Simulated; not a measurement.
# Zr3TiO8: the cost of one run

The runs shown are made with an electronic-structure code. PAW datasets, plane waves, zero pressure. The cell comes from a prototype generator: it can be a known phase or a hypothetical one. Spin polarisation is off.

## 1. The structure to begin with

This is the cell as the run starts from it, not yet at rest; its lengths are not the crystal's.

The symmetry is Pmm2 (No. 25, orthorhombic); conventional cell a = 3.522 Å, b = 7.043 Å, c = 5.119 Å, 10.58 Å³ an atom. Near Zr stand 4 O at 2.03 Å; near O stand 1 Zr at 2.03 Å and 1 Ti at 2.03 Å; near O stand 2 Zr at 2.03 Å.

As a file:

```cif
data_structure
_symmetry_space_group_name_H-M 'Pmm2'
_symmetry_Int_Tables_number 25
_cell_length_a 3.5216
_cell_length_b 7.0433
_cell_length_c 5.1190
_cell_angle_alpha 90.000
_cell_angle_beta 90.000
_cell_angle_gamma 90.000
_cell_volume 126.97
loop_
_atom_site_label
_atom_site_type_symbol
_atom_site_symmetry_multiplicity
_atom_site_Wyckoff_symbol
_atom_site_fract_x
_atom_site_fract_y
_atom_site_fract_z
_atom_site_occupancy
Zr1 Zr 1 c 0.50000 0.00000 0.50000 1
Zr2 Zr 2 g 0.00000 0.75000 0.00000 1
O1 O 2 h 0.50000 0.75000 0.30279 1
O2 O 1 a 0.00000 0.00000 0.19721 1
O3 O 1 a 0.00000 0.00000 0.69721 1
O4 O 2 h 0.50000 0.75000 0.80279 1
Ti1 Ti 1 d 0.50000 0.50000 0.50000 1
O5 O 1 b 0.00000 0.50000 0.19721 1
O6 O 1 b 0.00000 0.50000 0.69721 1
```

## 2. Relaxing with PBE

input.yaml reads:

```yaml
crystal:
  lattice:
    - [3.5216305, 0.0, 0.0]
    - [0.0, 7.04326099, 0.0]
    - [0.0, 0.0, 5.11896717]
  atoms:
    - { symbol: Zr, position: [0.5, 0.0, 0.5] }
    - { symbol: Zr, position: [0.0, 0.75, 0.0] }
    - { symbol: O, position: [0.5, 0.75, 0.30279212] }
    - { symbol: O, position: [0.0, 0.0, 0.19720788] }
    - { symbol: O, position: [0.0, 0.0, 0.69720788] }
    - { symbol: O, position: [0.5, 0.75, 0.80279212] }
    - { symbol: Ti, position: [0.5, 0.5, 0.5] }
    - { symbol: Zr, position: [0.0, 0.25, 0.0] }
    - { symbol: O, position: [0.5, 0.25, 0.30279212] }
    - { symbol: O, position: [0.0, 0.5, 0.19720788] }
    - { symbol: O, position: [0.0, 0.5, 0.69720788] }
    - { symbol: O, position: [0.5, 0.25, 0.80279212] }
kpoints:
  mp_grid: { grid: [6, 4, 4] }
hamiltonian:
  xc: pbe
scf:
  occupations: { method: fermi_dirac, width: 0.02 }
relax:
  f_tol: 0.005
  cell: {}
```

Q: Estimate wall time and peak memory on 1 × NVIDIA H100 80GB HBM3 with 2 threads of AMD EPYC 7R13 (Zen 3), shared host.

About 44 s, with a peak of 1.2 GiB on the host.
